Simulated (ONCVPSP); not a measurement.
# Pseudopotential generation for mercury: ONCV, PBE

Do these settings give a usable potential? It is generated, then checked for transferability, scattering, ghosts and hardness.

Method: ONCVPSP 4.0.1, PBE, scalar-relativistic.

### 1 The design

Typed settings, in words:

- element: mercury (Hg, Z = 80)
- type: optimised norm-conserving Vanderbilt (ONCV)
- frozen core: [Kr] 4d10 4f14
- valence charge: 20
- reference configuration: 5s2 5p6 5d10 6s2
- partial waves: 5s+6s: rc 1.35 bohr, ncon 4, nbas 8, qcut 9.5 1/bohr, 3 projectors, debl 2.9 Ha; 5p: rc 1.10 bohr, ncon 5, nbas 9, qcut 7.3 1/bohr, 2 projectors, debl 0.7 Ha; 5d: rc 2.10 bohr, ncon 3, nbas 8, qcut 6.4 1/bohr, 3 projectors, debl 0.8 Ha
- local potential: polynomial inside 0.90 bohr (lpopt 5, dvloc0 6 Ha)
- core correction: Teter function, fcfact 3.5, rcfact 1.35

The outer shells as boxes (Hund's rule for the drawing; the calculation is spin-unpolarised):

```
[Kr] core
4d [↑↓][↑↓][↑↓][↑↓][↑↓]
4f [↑↓][↑↓][↑↓][↑↓][↑↓][↑↓][↑↓]
5s [↑↓]
5p [↑↓][↑↓][↑↓]
5d [↑↓][↑↓][↑↓][↑↓][↑↓]
6s [↑↓]
```

An earlier all-electron run gives the scale for the radii.

All-electron outer shells of the reference configuration (PBE, scalar-relativistic, ld1.x):

```csv
shell,level (eV),outermost node (bohr),outermost maximum (bohr)
5s,-118.18,0.47,0.82
4f,-95.89,–,0.37
5p,-66.52,0.51,0.93
5d,-9.86,0.55,1.17
6s,-6.82,1.08,2.21
6p,-1.05,1.28,3.34
```

### 2 Generation

Hg.dat reads:

```
# ATOM AND REFERENCE CONFIGURATION
# atsym  z   nc   nv     iexc    psfile
  Hg 80.00   10    4        4      upf
#
#   n    l    f
    1    0    2.00
    2    0    2.00
    2    1    6.00
    3    0    2.00
    3    1    6.00
    3    2   10.00
    4    0    2.00
    4    1    6.00
    4    2   10.00
    4    3   14.00
    5    0    2.00
    5    1    6.00
    5    2   10.00
    6    0    2.00
#
# PSEUDOPOTENTIAL AND OPTIMIZATION
# lmax
    2
#
#   l,   rc,      ep,       ncon, nbas, qcut
    0    1.35    0.00    4    8    9.50
    1    1.10    0.00    5    9    7.30
    2    2.10    0.00    3    8    6.40
#
# LOCAL POTENTIAL
# lloc, lpopt,  rc(5),   dvloc0
    4    5    0.90    6.00
#
# VANDERBILT-KLEINMAN-BYLANDER PROJECTORs
# l, nproj, debl
    0    3    2.90
    1    2    0.70
    2    3    0.80
#
# MODEL CORE CHARGE
# icmod, fcfact, rcfact
    3    3.50    1.35
#
# LOG DERIVATIVE ANALYSIS
# epsh1, epsh2, depsh
   -6.00    5.00    0.04
#
# OUTPUT GRID
# rlmax, drl
    6.00    0.01
#
# TEST CONFIGURATIONS
# ncnf
    4
# nvcnf
#   n    l    f
    4
    5    0    2.00
    5    1    6.00
    5    2   10.00
    6    0    1.00
#
    4
    5    0    2.00
    5    1    6.00
    5    2   10.00
    6    0    0.00
#
    4
    5    0    2.00
    5    1    6.00
    5    2    9.00
    6    0    0.00
#
    5
    5    0    2.00
    5    1    6.00
    5    2   10.00
    6    0    1.00
    6    1    1.00
#
```

Run with:

```bash
$ oncvpsp.x < Hg.dat > Hg.out
```

The output, Hg.out (without the consistency checks and plot data):

```text
ONCVPSP  (Optimized Norm-Conservinng Vanderbilt PSeudopotential)
scalar-relativistic version 4.0.1

#   n    l    f        energy (Ha)
    1    0    2.00    -3.0571099E+03
    2    0    2.00    -5.4180786E+02
    2    1    6.00    -4.6712143E+02
    3    0    2.00    -1.2857234E+02
    3    1    6.00    -1.0699901E+02
    3    2   10.00    -8.4329248E+01
    4    0    2.00    -2.8269624E+01
    4    1    6.00    -2.1198520E+01
    4    2   10.00    -1.2816109E+01
    4    3   14.00    -3.5237947E+00
    5    0    2.00    -4.3431259E+00
    5    1    6.00    -2.4444131E+00
    5    2   10.00    -3.6236400E-01
    6    0    2.00    -2.5051602E-01

Reference configufation results
  iterations    27
  all-electron total energy (Ha)   -1.96227115D+04

Begin loop to  construct optimized pseudo wave functions
and semi-local pseudopoentials for all angular momenta

   Wellstate for l =  0  n =  8
     eigenvalue =   2.6495
     asymptotic potential =   3.1495
     half-point radius =  3.6604

Calculating optimized projector #   1

 for l=   0

    Fraction of norm inside rc  0.927817
    Optimizing pswf for qcut=   9.49 a_B^-1,  ecut=  44.99 Ha
    Residual kinetic energy error=  3.49D-06 Ha

    Energy error per electron        Cutoff
         Ha          eV             Ha
         0.01000     0.27211       27.61
         0.00100     0.02721       33.87
         0.00010     0.00272       38.74
         0.00001     0.00027       43.02

Calculating optimized projector #   2

 for l=   0

    Fraction of norm inside rc  0.050420
    Optimizing pswf for qcut=   9.49 a_B^-1,  ecut=  44.99 Ha
    Residual kinetic energy error=  2.89D-06 Ha

    Energy error per electron        Cutoff
         Ha          eV             Ha
         0.01000     0.27211       23.29
         0.00100     0.02721       31.43
         0.00010     0.00272       37.48
         0.00001     0.00027       42.42

Calculating optimized projector #   3

 for l=   0

    Fraction of norm inside rc  0.048154
    Optimizing pswf for qcut=   9.49 a_B^-1,  ecut=  44.99 Ha
    Residual kinetic energy error=  8.40D-06 Ha

    Energy error per electron        Cutoff
         Ha          eV             Ha
         0.01000     0.27211       25.37
         0.00100     0.02721       33.45
         0.00010     0.00272       39.60
         0.00001     0.00027       44.61

WARNING wellstate: negative energy specified for n= 6 l=  1
WARNING scattering state with energy  0.25000000
WARNING will be used for the first projector

   Wellstate for l =  1  n =  6
     eigenvalue =   0.2500
     asymptotic potential =   0.7500
     half-point radius =  3.4621

Calculating optimized projector #   1

 for l=   1

    Fraction of norm inside rc  0.614098
    Optimizing pswf for qcut=   7.31 a_B^-1,  ecut=  26.71 Ha
    Residual kinetic energy error=  2.58D-02 Ha

    Energy error per electron        Cutoff
         Ha          eV             Ha
         0.01000     0.27211       50.06
         0.00100     0.02721      181.82
         0.00010     0.00272      215.48
         0.00001     0.00027      236.03

Calculating optimized projector #   2

 for l=   1

    Fraction of norm inside rc  0.053015
    Optimizing pswf for qcut=   7.31 a_B^-1,  ecut=  26.71 Ha
    Residual kinetic energy error=  4.74D-03 Ha

    Energy error per electron        Cutoff
         Ha          eV             Ha
         0.01000     0.27211       21.45
         0.00100     0.02721       54.38
         0.00010     0.00272      225.76
         0.00001     0.00027      277.31

   Wellstate for l =  2  n =  6
     eigenvalue =   0.4376
     asymptotic potential =   0.9376
     half-point radius =  5.0882

   Wellstate for l =  2  n =  7
     eigenvalue =   1.2376
     asymptotic potential =   1.7376
     half-point radius =  5.0680

Calculating optimized projector #   1

 for l=   2

    Fraction of norm inside rc  0.849013
    Optimizing pswf for qcut=   6.39 a_B^-1,  ecut=  20.42 Ha
    Residual kinetic energy error=  1.41D-05 Ha

    Energy error per electron        Cutoff
         Ha          eV             Ha
         0.01000     0.27211       13.38
         0.00100     0.02721       16.22
         0.00010     0.00272       18.66
         0.00001     0.00027       22.60

Calculating optimized projector #   2

 for l=   2

    Fraction of norm inside rc  0.085740
    Optimizing pswf for qcut=   6.39 a_B^-1,  ecut=  20.42 Ha
    Residual kinetic energy error=  7.06D-06 Ha

    Energy error per electron        Cutoff
         Ha          eV             Ha
         0.01000     0.27211       11.60
         0.00100     0.02721       15.22
         0.00010     0.00272       17.96
         0.00001     0.00027       20.21

Calculating optimized projector #   3

 for l=   2

    Fraction of norm inside rc  0.095415
    Optimizing pswf for qcut=   6.39 a_B^-1,  ecut=  20.42 Ha
    Residual kinetic energy error=  2.26D-05 Ha

    Energy error per electron        Cutoff
         Ha          eV             Ha
         0.01000     0.27211       12.70
         0.00100     0.02721       16.17
         0.00010     0.00272       18.90
         0.00001     0.00027       22.56

Construct Vanderbilt / Kleinmman-Bylander projectors

B matrix Hermiticity error, ll=   0
   1   2    7.9295E-04
   1   3    1.1998E-03
   2   3   -1.7008E-04

  Orthonormal projector coefficients  2.6969E+01  4.8797E+00  7.4846E-01

B matrix Hermiticity error, ll=   1
   1   2    4.9572E-04

  Orthonormal projector coefficients  2.6175E+01  8.6584E+00

B matrix Hermiticity error, ll=   2
   1   2    8.3707E-05
   1   3   -1.6932E-04
   2   3    3.7902E-05

  Orthonormal projector coefficients  6.3805E+00 -1.2622E+00 -7.7246E-01

Model core correction analysis
  based on d2Exc/dn_idn_j

d2excae - all-electron derivatives

   -3.048570D-02   -2.609479D-02   -1.356542D-02   -1.624263D-03
   -2.609486D-02   -2.536916D-02   -1.646590D-02   -2.257584D-03
   -1.356550D-02   -1.646596D-02   -1.750156D-02   -8.988719D-03
   -1.624231D-03   -2.257425D-03   -8.987934D-03   -2.359417D-02

d2excps - pseudofunction derivatives with no core correction

   -4.723150D-02   -3.585789D-02   -1.542175D-02   -3.088456D-03
   -3.585901D-02   -3.150876D-02   -1.770485D-02   -3.028663D-03
   -1.542220D-02   -1.770499D-02   -1.853961D-02   -9.253286D-03
   -3.088767D-03   -3.028545D-03   -9.252518D-03   -2.367681D-02

rms 2nd derivative error    5.730613E-03

rmatch, rhocmatch    0.7679   22.1999

Teter function model core charge with specified parameters

d2excps - pseudofunction derivatives with core correction

   -3.235301D-02   -2.710580D-02   -1.309507D-02   -1.906283D-03
   -2.710590D-02   -2.601161D-02   -1.618527D-02   -2.401494D-03
   -1.309515D-02   -1.618531D-02   -1.817253D-02   -9.111129D-03
   -1.906270D-03   -2.401341D-03   -9.110362D-03   -2.357057D-02

rms 2nd derivative error    6.719892E-04

Pseudoatom total energy -153.497423

Diagnostic tests using Vanderbilt-Kleinman-Bylander pseudopotentials
  1 or more projectors used as specified by nproj input data

   l    rcore       rmatch      e in        delta e   norm test  slope test

   0   1.3556027   1.3967617  -4.3431259   0.0000069   1.0003235   1.0003165
   0   1.3556027   1.3967617  -0.2505160   0.0000117   1.0000799   1.0000671
   0   1.3556027   1.3967617   2.6494840   0.0001414   1.0005340   1.0005340

   1   1.1061170   1.1397011  -2.4444131  -0.0000476   1.0002434   1.0002970
   1   1.1061170   1.1397011   0.2500000   0.0000071   1.0006263   1.0006263

   2   2.1104885   2.1745675  -0.3623640  -0.0000331   1.0000940   1.0000587
   2   2.1104885   2.1745675   0.4376360   0.0000126   1.0002481   1.0002481
   2   2.1104885   2.1745675   1.2376360   0.0000098   1.0002561   1.0002561

 Testing for bound ghosts
   n   l    E NL Schr. Eq   E Basis Diag.   E Cutoff

   1   0       -4.343119       -4.343117    190.84
   2   0       -0.250504       -0.153045    190.84

   2   1       -2.444461       -2.443926    322.67

   3   2       -0.362397       -0.362219     99.71

 Testing for highly-localized positive-energy ghosts
       l    <radius>/rc     E Basis Diag.   E Cutoff

       0        0.177955        9.920222    190.84  WARNING - GHOST(+)

       1        0.976064       15.415531    322.67  WARNING - GHOST(+)

Test configuration 0

   n   l     f        eae           eps        diff
   1   0  2.0000-3057.10986604
   2   0  2.0000 -541.80785834
   2   1  6.0000 -467.12143130
   3   0  2.0000 -128.57233851
   3   1  6.0000 -106.99900870
   3   2 10.0000  -84.32924789
   4   0  2.0000  -28.26962435
   4   1  6.0000  -21.19851959
   4   2 10.0000  -12.81610892
   4   3 14.0000   -3.52379465
   5   0  2.0000   -4.34312593   -4.34311902    6.90D-06
   5   1  6.0000   -2.44441305   -2.44446069   -4.76D-05
   5   2 10.0000   -0.36236400   -0.36239707   -3.31D-05
   6   0  2.0000   -0.25051602   -0.25050430    1.17D-05

    Total energies and differences
      AE_ref= -1.96227115D+04  AE_tst= -1.96227115D+04  dif=  0.00D+00
      PS_ref= -1.53497423D+02  PS_tst= -1.53497423D+02  dif= -1.02D-12
      PSP excitation error=  1.02D-12

Test configuration 1

   n   l     f        eae           eps        diff
   1   0  2.0000-3057.44386625
   2   0  2.0000 -542.13923203
   2   1  6.0000 -467.45285296
   3   0  2.0000 -128.90426274
   3   1  6.0000 -107.33094002
   3   2 10.0000  -84.66095667
   4   0  2.0000  -28.60197174
   4   1  6.0000  -21.53085126
   4   2 10.0000  -13.14835009
   4   3 14.0000   -3.85607981
   5   0  2.0000   -4.67663312   -4.67792181   -1.29D-03
   5   1  6.0000   -2.77914496   -2.77981201   -6.67D-04
   5   2 10.0000   -0.69244221   -0.69278296   -3.41D-04
   6   0  1.0000   -0.54069072   -0.54067613    1.46D-05

    Total energies and differences
      AE_ref= -1.96227115D+04  AE_tst= -1.96223187D+04  dif=  3.93D-01
      PS_ref= -1.53497423D+02  PS_tst= -1.53104524D+02  dif=  3.93D-01
      PSP excitation error= -1.23D-04

Test configuration 2

   n   l     f        eae           eps        diff
   1   0  2.0000-3057.81905312
   2   0  2.0000 -542.51082880
   2   1  6.0000 -467.82452372
   3   0  2.0000 -129.27630691
   3   1  6.0000 -107.70299208
   3   2 10.0000  -85.03275087
   4   0  2.0000  -28.97435392
   4   1  6.0000  -21.90318656
   4   2 10.0000  -13.52053633
   4   3 14.0000   -4.22823572
   5   0  2.0000   -5.04935027   -5.05262330   -3.27D-03
   5   1  6.0000   -3.15256313   -3.15429401   -1.73D-03
   5   2 10.0000   -1.05771192   -1.05855792   -8.46D-04

    Total energies and differences
      AE_ref= -1.96227115D+04  AE_tst= -1.96216214D+04  dif=  1.09D+00
      PS_ref= -1.53497423D+02  PS_tst= -1.52406877D+02  dif=  1.09D+00
      PSP excitation error= -4.32D-04

Test configuration 3

   n   l     f        eae           eps        diff
   1   0  2.0000-3058.38430857
   2   0  2.0000 -543.07789026
   2   1  6.0000 -468.39159278
   3   0  2.0000 -129.84095612
   3   1  6.0000 -108.26762353
   3   2 10.0000  -85.59784889
   4   0  2.0000  -29.53717488
   4   1  6.0000  -22.46585018
   4   2 10.0000  -14.08309019
   4   3 14.0000   -4.79008108
   5   0  2.0000   -5.60160813   -5.60335253   -1.74D-03
   5   1  6.0000   -3.69512929   -3.69600469   -8.75D-04
   5   2  9.0000   -1.56104635   -1.56023763    8.09D-04

    Total energies and differences
      AE_ref= -1.96227115D+04  AE_tst= -1.96203158D+04  dif=  2.40D+00
      PS_ref= -1.53497423D+02  PS_tst= -1.51100838D+02  dif=  2.40D+00
      PSP excitation error= -8.99D-04

Test configuration 4

   n   l     f        eae           eps        diff
   1   0  2.0000-3057.19287276
   2   0  2.0000 -541.88927239
   2   1  6.0000 -467.20282655
   3   0  2.0000 -128.65429174
   3   1  6.0000 -107.08095992
   3   2 10.0000  -84.41105188
   4   0  2.0000  -28.35192339
   4   1  6.0000  -21.28079991
   4   2 10.0000  -12.89832208
   4   3 14.0000   -3.60604426
   5   0  2.0000   -4.42623203   -4.42716105   -9.29D-04
   5   1  6.0000   -2.52812400   -2.52861110   -4.87D-04
   5   2 10.0000   -0.44220044   -0.44239983   -1.99D-04
   6   0  1.0000   -0.30838828   -0.30839333   -5.05D-06
   6   1  1.0000   -0.07636088   -0.07634762    1.33D-05

    Total energies and differences
      AE_ref= -1.96227115D+04  AE_tst= -1.96224895D+04  dif=  2.22D-01
      PS_ref= -1.53497423D+02  PS_tst= -1.53275408D+02  dif=  2.22D-01
      PSP excitation error= -6.95D-05
```

Wall time 7.8 s (1 thread of Intel Xeon Platinum 8488C, shared host).

The projector energies used in the p channel were -2.444, 0.250 Ha; the program set a typed value aside.

Partial waves on a coarse radial grid (AE all-electron, PS pseudo):

```tsv
r (bohr)	5s AE	5s PS	5p AE	5p PS
0.105	0.3479	0.0571	0.3354	0.0270
0.210	-0.0779	0.1593	-0.0280	0.0939
0.315	-0.7078	0.3301	-0.6102	0.2059
0.420	-0.3283	0.5598	-0.4257	0.3745
0.525	0.3724	0.8093	0.1072	0.5647
0.630	0.9192	1.0263	0.6122	0.7605
0.735	1.2016	1.1662	0.9520	0.9641
0.840	1.2665	1.2074	1.1202	1.1146
0.945	1.1939	1.1556	1.1564	1.1555
1.050	1.0515	1.0362	1.1062	1.1060
1.155	0.8856	0.8821	1.0079	1.0077
1.260	0.7232	0.7227	0.8884	0.8882
1.365	0.5776	0.5774	0.7651	0.7649
1.470	0.4539	0.4538	0.6478	0.6477
1.575	0.3523	0.3522	0.5417	0.5415
1.680	0.2709	0.2709	0.4486	0.4485
1.785	0.2068	0.2068	0.3689	0.3688
1.890	0.1570	0.1570	0.3016	0.3015
1.995	0.1186	0.1186	0.2454	0.2454
2.100	0.0893	0.0893	0.1990	0.1989
2.205	0.0670	0.0670	0.1609	0.1608
2.310	0.0502	0.0501	0.1297	0.1297
2.415	0.0375	0.0375	0.1044	0.1044
2.520	0.0279	0.0279	0.0839	0.0839
2.625	0.0208	0.0208	0.0673	0.0673
2.730	0.0155	0.0154	0.0539	0.0539
```

Densities times 4π (e/bohr³); a dash where the program caps the true core:

```tsv
r (bohr)	pseudo valence	true core	model core
0.105	1.029	–	75.22
0.315	5.426	–	57.88
0.525	14.54	–	33.8
0.735	20.93	30.16	14.5
0.945	18.88	4.558	4.274
1.155	12	0.7988	0.749
1.365	6.739	0.1582	0.0501
1.575	3.613	0.03407	0.0001087
1.785	1.957	0.00778	0.001414
1.995	1.126	0.001858	8.057e-05
2.205	0.6892	0.0004589	6.128e-05
2.415	0.4363	0.0001166	3.334e-05
2.625	0.2826	3.029e-05	6.811e-07
```

### 3 The configuration tests of the same run

Excitation and ionisation energies from 5s2 5p6 5d10 6s2, with the error of the potential.

```csv
valence configuration,charge,ΔE all-electron (eV),error AE − PS (meV)
5s2 5p6 5d10 6s1,+1,10.688,-3.3
5s2 5p6 5d10 6s0,+2,29.664,-12
5s2 5p6 5d9 6s0,+3,65.190,-24
5s2 5p6 5d10 6s1 6p1,0,6.039,-1.9
```

### 4 Does it scatter like the atom?

Taken from the files of the generation run. The phase is arctan(r·R′/R) of the radial function R, unwrapped, with energies in Ha. A pole is an energy at which the radial function vanishes at the test radius. The pseudo phase is shifted by a multiple of π to meet the all-electron one at the reference energy. Levels narrower than the energy grid can be missing from the poles. The last column is the largest difference on the grid between −0.5 and +0.5 Ha.

```tsv
channel	radius (bohr)	reference (Ha)	poles AE	poles PS	window around the reference with phases within 0.05 rad (Ha)	largest difference near zero (rad)
s	1.37	-0.25	-3.42	-3.42	the whole range	0.000
p	1.12	-2.44	2.33	2.33	the whole range	0.000
d	2.14	-0.36	0.01	0.01	the whole range	0.000
```

Phases (rad) along the scan:

```tsv
E (Ha)	s AE	s PS	p AE	p PS
-5.96	0.765	0.765	0.714	0.712
-5.40	0.042	0.042	0.490	0.489
-4.84	-0.965	-0.965	0.166	0.165
-4.28	-1.357	-1.357	-0.238	-0.238
-3.72	-1.518	-1.518	-0.615	-0.615
-3.16	-1.609	-1.609	-0.892	-0.892
-2.60	-1.673	-1.673	-1.080	-1.080
-2.04	-1.725	-1.725	-1.207	-1.207
-1.48	-1.776	-1.776	-1.298	-1.298
-0.92	-1.828	-1.828	-1.365	-1.365
-0.36	-1.890	-1.890	-1.417	-1.417
0.20	-1.968	-1.968	-1.459	-1.459
0.76	-2.078	-2.078	-1.494	-1.494
1.32	-2.245	-2.245	-1.525	-1.525
1.88	-2.523	-2.523	-1.551	-1.551
2.44	-2.977	-2.976	-1.575	-1.575
3.00	-3.520	-3.520	-1.598	-1.598
3.56	-3.923	-3.923	-1.619	-1.619
4.12	-4.163	-4.163	-1.640	-1.640
4.68	-4.308	-4.308	-1.660	-1.662
```

### 5 Convergence and ghost test

Read off the output, the cutoffs (Ha) at which the residual kinetic energy of the hardest occupied pseudo-wave falls to 1 and 0.1 mHa per electron: 182 Ha and 215 Ha.

The program's own ghost test: no bound ghost flagged; GHOST(+) flagged for s at 269.9 eV, p at 419.5 eV.

Cutoff (Ha) at which the first wave of each channel reaches a given error (Ha per electron):

```tsv
error	s	p	d
1.0e-02	27.6	50.1	13.4
3.2e-03	31.0	112.1	15.0
1.0e-03	33.9	181.8	16.2
3.2e-04	36.5	201.3	17.5
1.0e-04	38.7	215.5	18.7
3.2e-05	40.9	226.2	19.9
1.0e-05	43.0	236.0	22.6
```

### 6 Outcome

| quantity | value |
| --- | --- |
| cutoffs for 1 and 0.1 mHa per electron, occupied waves | 182 Ha and 215 Ha |
| bound ghosts | none found |
| GHOST(+) flags | s at 270 eV, p at 419 eV |
| largest test error (AE − PS) | -24 meV, for 5s2 5p6 5d9 6s0 |
| largest phase difference near zero energy, channels read | 0.000 rad |
| rms error of d²Exc/dn², without and with the model core | 5.73 and 0.67 mHa |
| projector energies reset by the program | p: -2.444, 0.250 Ha |

In words: By total energies transferability is good: the largest error is 24 meV on 65.2 eV, for 5s2 5p6 5d9 6s0. The potential is very hard: the looser tolerance needs 182 Ha. At the looser tolerance the 5p wave is the slowest; 5s needs 34 Ha. It is free of bound ghosts as far as tested. Near zero energy the phases of the channels with partial waves agree within 0.001 rad. The program also flags highly localised states, GHOST(+) (s, p). All of this concerns the isolated atom, not yet a solid.
